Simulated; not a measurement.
# CoRuC6N6: one candidate of a structure search

Aim: relax a trial structure of CoRuC6N6 and see where it ends.

Program: an electronic-structure code. Level of theory: DFT PBE, scalar-relativistic, plane waves, PAW. These are calculated values, not measurements.

1 further run of the same task is left out (it didn't finish).

## Step 1: Starting point

The structure is cubic, space group Fm-3m (No. 225). The conventional cell has a = 10.147 Å, b = 10.147 Å, c = 10.147 Å, α = 90.00°, β = 90.00°, γ = 90.00°. Co (site symmetry m-3m) has 6 N at 2.01 Å in its first shell of neighbours. Around Ru (site symmetry m-3m) lie 6 C at 1.90 Å. C (site symmetry 4mm) has 1 N at 1.17 Å and 1 Ru at 1.90 Å in its first shell of neighbours. Around N (site symmetry 4mm) lie 1 C at 1.17 Å and 1 Co at 2.01 Å.

As a file:

```
CELL_PARAMETERS angstrom
0.00000 5.07350 5.07350
5.07350 0.00000 5.07350
5.07350 5.07350 0.00000
ATOMIC_POSITIONS crystal
Co 0.50000 0.50000 0.50000
Ru 0.00000 0.00000 0.00000
C 0.81315 0.18685 0.18685
C 0.18685 0.81315 0.18685
C 0.18685 0.18685 0.81315
C 0.18685 0.81315 0.81315
C 0.81315 0.18685 0.81315
C 0.81315 0.81315 0.18685
N 0.69784 0.30216 0.30216
N 0.30216 0.69784 0.30216
N 0.30216 0.30216 0.69784
N 0.30216 0.69784 0.69784
N 0.69784 0.30216 0.69784
N 0.69784 0.69784 0.30216
```

A structure generator made this guess: cyanide-bridged rock-salt net of two metals, 0 guest cations a cell (Fm-3m, No. 225). Lengths come from tabulated atomic sizes and are only a guess.

## Step 2: Probe: one point on a coarse mesh

The input, input.yaml:

```yaml
crystal:
  lattice:
    - [0.0, 5.0735, 5.0735]
    - [5.0735, 0.0, 5.0735]
    - [5.0735, 5.0735, 0.0]
  atoms:
    - { symbol: Co, position: [0.5, 0.5, 0.5], spin: 3.0 }
    - { symbol: Ru, position: [0.0, 0.0, 0.0], spin: 1.0 }
    - { symbol: C, position: [0.81314674, 0.18685326, 0.18685326] }
    - { symbol: C, position: [0.18685326, 0.81314674, 0.18685326] }
    - { symbol: C, position: [0.18685326, 0.18685326, 0.81314674] }
    - { symbol: C, position: [0.18685326, 0.81314674, 0.81314674] }
    - { symbol: C, position: [0.81314674, 0.18685326, 0.81314674] }
    - { symbol: C, position: [0.81314674, 0.81314674, 0.18685326] }
    - { symbol: "N", position: [0.69784173, 0.30215827, 0.30215827] }
    - { symbol: "N", position: [0.30215827, 0.69784173, 0.30215827] }
    - { symbol: "N", position: [0.30215827, 0.30215827, 0.69784173] }
    - { symbol: "N", position: [0.30215827, 0.69784173, 0.69784173] }
    - { symbol: "N", position: [0.69784173, 0.30215827, 0.69784173] }
    - { symbol: "N", position: [0.69784173, 0.69784173, 0.30215827] }
basis:
  ecutwfc: 420
kpoints:
  mp_grid: { grid: [4, 4, 4] }
hamiltonian:
  xc: pbe
scf:
  occupations: { method: gaussian, width: 0.1 }
  lower_state_search: "off"
output:
  forces: true
  stress: true
  eigenvalues: true
  populations: true
magnetization:
  spin_polarized: true
```

Run with:

```bash
$ dft run input.yaml --threads 1 --pin off --max-ram 2560MiB --backend cpu --events-out ev --progress --plain --runs-dir out
```

The program printed, shortened:

```text
Warning: RAYON_NUM_THREADS=1 ignored (pool sized by the plan → 1); use --threads N
[...]
Pseudopotentials: kind: paw
Pseudopotential: Co, paw, valence charge 17, recommended cutoff 420 eV (normal), Co.paw
Pseudopotential: Ru, paw, valence charge 16, recommended cutoff 420 eV (normal), Ru.paw
Pseudopotential: C, paw, valence charge 4, recommended cutoff 420 eV (normal), C.paw
Pseudopotential: N, paw, valence charge 5, recommended cutoff 420 eV (normal), N.paw
Functional definition: PBE
[...]
Crystal: 14 atoms, lattice volume = 261.188 Å³
Basis set: ecut = 420 eV, 5029 PW (Γ), exchange–correlation on 96×96×96 points (8 copies of the dense FFT grid, shifted against one another)
[...]
        3.262254      -0.000000       0.000000
       -0.000000       3.262254      -0.000000
        0.000000       0.000000       3.262254
  P = ⅓ Tr σ = 3.2623 GPa (32.623 kbar)
--- Band table (eV; the first three rows and the last of 16) ---
[...]
--- Löwdin populations: 14 sites ---
  site symbol       q [e]    m [muB]
     0     Co     15.9056     0.1402
     1     Ru     15.2801     0.5089
     2      C      3.9862    -0.0216
     3      C      3.9862    -0.0216
     4      C      3.9862    -0.0216
     5      C      3.9862    -0.0216
     6      C      3.9862    -0.0216
     7      C      3.9862    -0.0216
     8      N      5.1948     0.0790
     9      N      5.1948     0.0790
    10      N      5.1948     0.0790
    11      N      5.1948     0.0790
    12      N      5.1948     0.0790
    13      N      5.1948     0.0790
  spilling = 0.008372 (of n_electrons = 87.000000)
```

Run time: 68 s. Hardware: 1 thread of Arm Neoverse N1, shared host; peak memory 0.65 GiB.

Per atom:

```tsv
atom	moment in the atom's sphere (μB)	Löwdin electrons
Co1	0.15	15.91
Ru2	0.32	15.28
C3	-0.01	3.99
C4	-0.01	3.99
C5	-0.01	3.99
C6	-0.01	3.99
C7	-0.01	3.99
C8	-0.01	3.99
N9	0.03	5.19
N10	0.03	5.19
N11	0.03	5.19
N12	0.03	5.19
N13	0.03	5.19
N14	0.03	5.19
```

The Löwdin counts miss 0.73 of the 87 electrons, which the atomic orbitals do not span, so they are no charges.

The probe gives pressure 3.3 GPa, largest force 3.27 eV/Å, gap on this mesh none (metal). A cheap, loose relaxation comes first.

[end of part 1 of 3]
